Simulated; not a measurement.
**Sn²⁺ in [Kr] 4d9 5s2 5p1: an all-electron calculation**

Aim: the levels, the sizes of the orbitals and the parts of the energy of the tin ion Sn2+.

Method: scalar-relativistic Kohn-Sham, PBEsol, spin-polarised, spherical densities, finite nucleus; open shells are filled with parallel spins first. Code: a radial shooting solver on a logarithmic mesh, Libxc functionals.

**1. The atom as given**

- element: tin (Z = 50)
- charge: +2
- electrons: 48
- configuration: [Kr] 4d9 5s2 5p1
- nuclear rms radius: 4.6519 fm

Outer shells as boxes (Hund's rule):

Sn²⁺
```
[Kr] core
4d [↑↓][↑↓][↑↓][↑↓][↑ ]
5s [↑↓]
5p [↑ ][  ][  ]
```

In the logs a row gives level, spin channel, occupation and eigenvalue; Etot, Ekin, Encl (electron-nucleus), Eh (Hartree) and Exc are energies, all in hartree; err is the last residual, it the number of iterations.

**2. Self-consistent calculation**

Input:

```text
Z 50
configuration [Kr] 4d9 5s2 5p1 6s0 4f0 5d0 6p0
relativity scalar-relativistic
functional pbe_sol,pbe_sol
spin polarised
nucleus finite rms 4.6519 fm
c 137.035999084
```

On the command line:

```bash
> python run_ks.py task.json out
```

The same process makes all the runs of this session.

Output:

```text
1s      1   1.0000       -1066.58492044
2s      1   1.0000        -161.85700319
2p      1   3.0000        -145.42952754
3s      1   1.0000         -31.99697011
3p      1   3.0000         -26.62940730
3d      1   5.0000         -18.36090303
4s      1   1.0000          -5.85001683
4p      1   3.0000          -4.21625698
4d      1   5.0000          -1.83839656
5s      1   1.0000          -1.07886341
5p      1   1.0000          -0.74677647
6s      1   0.0000          -0.35887012
4f      1   0.0000          -0.17915034
5d      1   0.0000          -0.35684824
6p      1   0.0000          -0.26989134
1s      2   1.0000       -1066.58365402
2s      2   1.0000        -161.84664223
2p      2   3.0000        -145.42096317
3s      2   1.0000         -31.99050278
3p      2   3.0000         -26.62215208
3d      2   5.0000         -18.35084690
4s      2   1.0000          -5.81459387
4p      2   3.0000          -4.18050119
4d      2   4.0000          -1.80192295
5s      2   1.0000          -1.03588374
5p      2   0.0000          -0.70453021
6s      2   0.0000          -0.33688445
4f      2   0.0000          -0.15817001
5d      2   0.0000          -0.32591042
6p      2   0.0000          -0.25066497
Etot -6172.531387962967
Ekin 6443.946293883377
Encl -14885.759436365279
Eh 2430.3949071453358
Exc -161.11315262639943
err 1.1728768185883212e-09
it 15
```

Residual by iteration: 7.0e+00, 3.4e+00, 4.0e-01, 2.1e-01, 1.3e-02, 4.4e-03, 4.1e-04, 1.8e-04, 1.2e-05, 1.2e-05, 6.1e-06, 1.3e-07, 1.5e-08, 1.2e-09, 1.2e-09.

**3. Orbitals and density**

Sizes of the orbitals, from the radial functions (bohr):

| level | occupation | energy (eV) | <r> | outermost maximum (interpolated) | 90 % within | nodes |
| --- | --- | --- | --- | --- | --- | --- |
| 1s up | 1 | -29023 | 0.02907 | 0.0188 | 0.0522 | 0 |
| 1s down | 1 | -29023 | 0.02907 | 0.0188 | 0.0522 | 0 |
| 2s up | 1 | -4404.4 | 0.1256 | 0.106 | 0.194 | 1 |
| 2s down | 1 | -4404.1 | 0.1256 | 0.106 | 0.194 | 1 |
| 2p up | 3 | -3957.3 | 0.1096 | 0.0850 | 0.178 | 0 |
| 2p down | 3 | -3957.1 | 0.1096 | 0.0850 | 0.178 | 0 |
| 3s up | 1 | -870.68 | 0.3396 | 0.308 | 0.499 | 2 |
| 3s down | 1 | -870.51 | 0.3395 | 0.308 | 0.499 | 2 |
| 3p up | 3 | -724.62 | 0.3379 | 0.301 | 0.508 | 1 |
| 3p down | 3 | -724.43 | 0.3378 | 0.301 | 0.508 | 1 |
| 3d up | 5 | -499.63 | 0.3146 | 0.251 | 0.496 | 0 |
| 3d down | 5 | -499.35 | 0.3146 | 0.251 | 0.496 | 0 |
| 4s up | 1 | -159.19 | 0.8149 | 0.744 | 1.18 | 3 |
| 4s down | 1 | -158.22 | 0.8147 | 0.744 | 1.18 | 3 |
| 4p up | 3 | -114.73 | 0.8789 | 0.786 | 1.29 | 2 |
| 4p down | 3 | -113.76 | 0.8788 | 0.786 | 1.29 | 2 |
| 4d up | 5 | -50.025 | 1.063 | 0.878 | 1.64 | 1 |
| 4d down | 4 | -49.033 | 1.062 | 0.878 | 1.64 | 1 |
| 5s up | 1 | -29.357 | 2.128 | 1.89 | 3.07 | 4 |
| 5s down | 1 | -28.188 | 2.130 | 1.89 | 3.08 | 4 |
| 5p up | 1 | -20.321 | 2.521 | 2.21 | 3.67 | 3 |
| 5p down | 0 | -19.171 | 2.542 | 2.21 | 3.72 | 3 |
| 6s up | 0 | -9.765 | 4.805 | 4.54 | 6.79 | 5 |
| 5d up | 0 | -9.710 | 3.772 | 3.22 | 5.59 | 2 |

Radial density 4πr²ρ:

| r (bohr) | 4πr²ρ (e/bohr) |
| --- | --- |
| 0.00100 | 1.570 |
| 0.00158 | 3.464 |
| 0.00249 | 7.389 |
| 0.00397 | 15.12 |
| 0.00626 | 28.11 |
| 0.00987 | 45.86 |
| 0.0156 | 61.40 |
| 0.0248 | 63.00 |
| 0.0391 | 55.78 |
| 0.0617 | 68.82 |
| 0.0973 | 81.76 |
| 0.155 | 58.66 |
| 0.244 | 66.88 |
| 0.385 | 43.06 |
| 0.608 | 20.72 |
| 0.966 | 19.29 |
| 1.52 | 5.779 |
| 2.41 | 1.746 |
| 3.80 | 0.2321 |

Electron localisation function: r (bohr), ELF and a bar.

```
  0.00100  1.00 ##############################
  0.00158  1.00 ##############################
  0.00249  1.00 ##############################
  0.00397  1.00 ##############################
  0.00626  1.00 ##############################
  0.00987  1.00 ##############################
   0.0156  0.98 #############################
   0.0248  0.80 ########################
   0.0391  0.34 ##########
   0.0617  0.52 ################
   0.0973  0.75 #######################
    0.155  0.34 ##########
    0.244  0.65 ####################
    0.385  0.63 ###################
    0.608  0.32 ##########
    0.966  0.74 ######################
     1.52  0.31 #########
     2.41  0.52 ################
     3.80  0.36 ###########
```

Slater integrals of the outer shells (eV):

| integral | shells | value |
| --- | --- | --- |
| F0 | 5p, 5p | 9.722 |
| F2 | 5p, 5p | 5.281 |
| F0 | 5p, 5s | 10.474 |
| G1 | 5p, 5s | 6.941 |
| F0 | 5p, 4d | 12.102 |
| F2 | 5p, 4d | 3.421 |
| G1 | 5p, 4d | 1.180 |
| G3 | 5p, 4d | 1.058 |
| F0 | 5p, 4p | 12.341 |
| F2 | 5p, 4p | 2.814 |

X-ray form factor f at sin θ/λ (1/Å): 0.05: 47.31, 0.15: 42.87, 0.25: 37.24, 0.4: 29.96, 0.6: 23.16, 1: 16.34, 1.5: 10.90.

**4. Summary of results**

| quantity | value |
| --- | --- |
| total energy | -6172.53139 hartree |
| exchange-correlation share of it | 2.61 % |
| −T/E | 1.0440 |
| highest occupied level | 5p up, -20.321 eV |
| most extended occupied level | 5p up, <r> = 2.52 bohr |
| radius at density 0.001 e/bohr³ | 3.91 bohr |
| maxima of the radial density | 4 |

5 principal shells are occupied and 4 maxima appear in the radial density; where shells overlap, one shows as a shoulder or not at all. Relativity lifts −T/E to 1.044. This is not the tabulated ground configuration, so its levels and sizes aren't those of the ground state, and no measured value stands beside it.

Timing: the run behind this took 0.21 s on one thread (processor not recorded).
